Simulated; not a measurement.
# Ni3Se: a trial structure relaxed, part 2 of 2

Aim: relax Ni3Se from this start, BiF3 (D0_3) type (Fm-3m, No. 225), and see where it ends.

DFT PBE, scalar-relativistic, plane waves, PAW. Earlier steps stand in the parts before.

### Step 4. The relaxation

Contents of input.yaml:

```yaml
crystal:
  lattice:
    - [0.0, 2.9007653881, 2.9007653881]
    - [2.9007653881, 0.0, 2.9007653881]
    - [2.9007653881, 2.9007653881, 0.0]
  atoms:
    - { symbol: Ni, position: [0.5, 0.5, 0.5] }
    - { symbol: Ni, position: [0.25, 0.25, 0.25] }
    - { symbol: Ni, position: [0.75, 0.75, 0.75] }
    - { symbol: Se, position: [0.0, 0.0, 0.0] }
basis:
  ecutwfc: 420
kpoints:
  mp_grid: { grid: [14, 14, 14] }
hamiltonian:
  xc: pbe
scf:
  occupations: { method: gaussian, width: 0.1 }
output:
  forces: true
  stress: true
  eigenvalues: true
relax:
  adjacent_minimum: "off"
  f_tol: 0.01
  max_steps: 80
  cell: { stress_tol: 0.05 }
```

Started as:

```sh
dft run input.yaml --threads 1 --pin off --max-ram 2560MiB --backend cpu --events-out ev --progress --plain --runs-dir out
```

The program printed, cut to the lines that bear on the results:

```text
Warning: RAYON_NUM_THREADS=1 ignored (pool sized by the plan → 1); use --threads N
[...]
Pseudopotentials: kind: paw
Pseudopotential: Ni, paw, valence charge 18, recommended cutoff 420 eV (normal), Ni.paw
Pseudopotential: Se, paw, valence charge 16, recommended cutoff 420 eV (normal), Se.paw
Functional definition: PBE
[...]
Crystal: 4 atoms, lattice volume = 48.817 Å³
Basis set: ecut = 420 eV, 941 PW (Γ), exchange–correlation on 60×60×60 points (8 copies of the dense FFT grid, shifted against one another)
Bands: 42, of which v1, the nominal top of the filled ones, is band 35 counted from 1 (34 counted from 0)
Symmetry: 48 space group operations
Space group: Fm-3m (ITA 225), of the structure as read, at distance tolerance 3.7e-5 Å
k-points: 104 of 2744
[...]
SCF iter   1: F=—  HF=-22987.707489 eV  |F-HF|=—  |Δ(HF+E_count)|=         —  Δρ=5.58e-3  dr2=7.13e-3  ethr=1.77e-3  ⟨swp⟩=5.1  Hψ=14269  notcnv=0  defer=13
[...]
  atom   2  Ni    -0.00000000     0.00000000    -0.00000000
  atom   3  Ni    -0.00000000     0.00000000     0.00000000
  atom   4  Se     0.00000000    -0.00000000     0.00000000
[...]
--- Stress (GPa, compression-positive) ---
        0.030716      -0.000000       0.000000
        0.000000       0.030716      -0.000000
        0.000000       0.000000       0.030716
  P = ⅓ Tr σ = 0.0307 GPa (0.307 kbar)
--- Band table (eV; the first three rows and the last of 104) ---
[...]
--- Relaxed structure (1 steps of the walk, 1 accepted, 1 SCFs on fresh bases) ---
  F+E_penalty+E_count = -22987.70718084 eV   max|allowed force component| = 9.252e-17 eV/Å   (the final SCF, on the basis selected at the relaxed cell)
  cell:  # Å, volume = 48.8166 Å³
    - [0.0, 2.9007653881, 2.9007653881]
    - [2.9007653881, 0.0, 2.9007653881]
    - [2.9007653881, 2.9007653881, 0.0]
  atoms:
    - { symbol: Ni, position: [0.5, 0.5, 0.5] }
    - { symbol: Ni, position: [0.25, 0.25, 0.25] }
    - { symbol: Ni, position: [0.7500000000000001, 0.7500000000000001, 0.7500000000000001] }
    - { symbol: Se, position: [0.0, 0.0, 0.0] }
```

It took 27 s on 1 thread of Intel Xeon Platinum 8259CL at 2.50GHz (Skylake/Cascade Lake), shared host; peak memory 0.53 GiB.

The steps of the relaxation:

| step | energy from step 1 (eV/cell) | largest force component (eV/Å) | pressure (GPa) | volume (Å³) |
| --- | --- | --- | --- | --- |
| 1 | 0.0000 | 0.0000 | 0.03 | 48.82 |
| 2 | 0.0000 | 0.0000 | 0.03 | 48.82 |

Step 1 is the start. Step 2 repeats the geometry before it on a plane-wave basis chosen anew for that cell, so its energy need not be comparable with the rows above.

Lengths and angles in the start's conventional setting:

|  | before | after | change |
| --- | --- | --- | --- |
| a (Å) | 5.802 | 5.802 | 0.0 % |
| b (Å) | 5.802 | 5.802 | 0.0 % |
| c (Å) | 5.802 | 5.802 | 0.0 % |
| volume (Å³/atom) | 12.20 | 12.20 | 0.0 % |
| shortest distance (Å) | 2.512 | 2.512 | 0.0 % |
| space group (0.01 Å) | Fm-3m | Fm-3m | same |

Forces and stress were held to the start's 48 operations: a distortion of lower symmetry was not tested.

### Step 5. Variant: n_extra_bands 8

Changes to input.yaml since step 4:

```diff
@@ -18,10 +18,6 @@
   occupations: { method: gaussian, width: 0.1 }
+  n_extra_bands: 8
 output:
   forces: true
+  eigenvalues: true
   stress: true
-  eigenvalues: true
-relax:
-  adjacent_minimum: "off"
-  f_tol: 0.01
-  max_steps: 80
-  cell: { stress_tol: 0.05 }
```

Started as:

```sh
dft run input.yaml --threads 1 --pin off --max-ram 2560MiB --backend cpu --events-out ev --progress --plain --runs-dir out
```

The program printed, cut to the lines that bear on the results:

```text
Warning: RAYON_NUM_THREADS=1 ignored (pool sized by the plan → 1); use --threads N
scf.n_extra_bands = 8 over 35 filled bands (N_el = 70.0): the run solves 43 bands
[...]
[... 4 set-up lines as earlier in the session ...]
[...]
Crystal: 4 atoms, lattice volume = 48.817 Å³
Basis set: ecut = 420 eV, 941 PW (Γ), exchange–correlation on 60×60×60 points (8 copies of the dense FFT grid, shifted against one another)
Bands: 43, of which v1, the nominal top of the filled ones, is band 35 counted from 1 (34 counted from 0)
[... 2 set-up lines as earlier in the session ...]
k-points: 104 of 2744
[...]
SCF iter   1: F=—  HF=-22987.707480 eV  |F-HF|=—  |Δ(HF+E_count)|=         —  Δρ=5.57e-3  dr2=7.09e-3  ethr=1.77e-3  ⟨swp⟩=5.1  Hψ=14803  notcnv=0  defer=22
[...]
SCF iter   7: F=-22987.707181 eV  HF=-22987.707181 eV  |F-HF|=8.89e-9  |Δ(HF+E_count)|=   5.46e-8  Δρ=5.01e-6  dr2=5.82e-9  ethr=1.43e-10  ⟨swp⟩=8.3  Hψ=20345  notcnv=0
[...]
SCF converged after 7 iterations
Free energy (F): -22987.707181 eV
[...]
E sigma→0 (E₀):  -22987.697904 eV
Entropy (-TS):   -0.018553 eV (-4.638 meV/atom)
Fermi energy:    17.695862 eV
[...]
--- Forces (eV/Å), atoms counted from 1 ---
  atom   1  Ni     0.00000000     0.00000000     0.00000000
  atom   2  Ni    -0.00000000    -0.00000000    -0.00000000
  atom   3  Ni    -0.00000000     0.00000000     0.00000000
  atom   4  Se    -0.00000000     0.00000000    -0.00000000
[...]
--- Stress (GPa, compression-positive) ---
        0.030444       0.000000       0.000000
        0.000000       0.030444       0.000000
        0.000000      -0.000000       0.030444
  P = ⅓ Tr σ = 0.0304 GPa (0.304 kbar)
--- Band table (eV; the first three rows and the last of 104) ---
[...]
```

Run time: 12 s. Hardware: 1 thread of Intel Xeon Platinum 8259CL at 2.50GHz (Skylake/Cascade Lake), shared host; peak memory 0.51 GiB.

| run | ending | energy change | pressure (GPa) | gap (eV) | force (eV/Å) | cycles | time |
| --- | --- | --- | --- | --- | --- | --- | --- |
| step 4 | converged | 0 | 0.0 | 0.00 | 0.00 | - | 27 s |
| variant | converged | 0.0 meV/atom | 0.0 | 0.00 | 0.00 | 7 | 12 s |

Same state: the changed band count leaves the energy within 0.5 meV/atom.

### Step 6. Results

This closing draws on all 2 parts. Changes of volume or cell count from the first structure of part 1.

Formation energies count from the elements, computed with the same settings in runs not shown here.

| quantity | value |
| --- | --- |
| cell (conventional) | a = 5.802 Å, b = 5.802 Å, c = 5.802 Å, α = 90.00°, β = 90.00°, γ = 90.00° |
| space group | Fm-3m (No. 225) |
| volume | 12.20 Å³/atom |
| gap on the mesh | none (metal) |
| formation energy from the elements | +0.136 eV/atom |

**Reading.** The space group stayed Fm-3m, and from the first guess the volume went from 15.80 to 12.20 Å³/atom. The formation energy of +0.14 eV/atom is positive, so the elements lie lower than this structure; another structure of the compound can lie lower. Some metallic runs here have no spin polarisation while others do, so their energies compare only roughly.
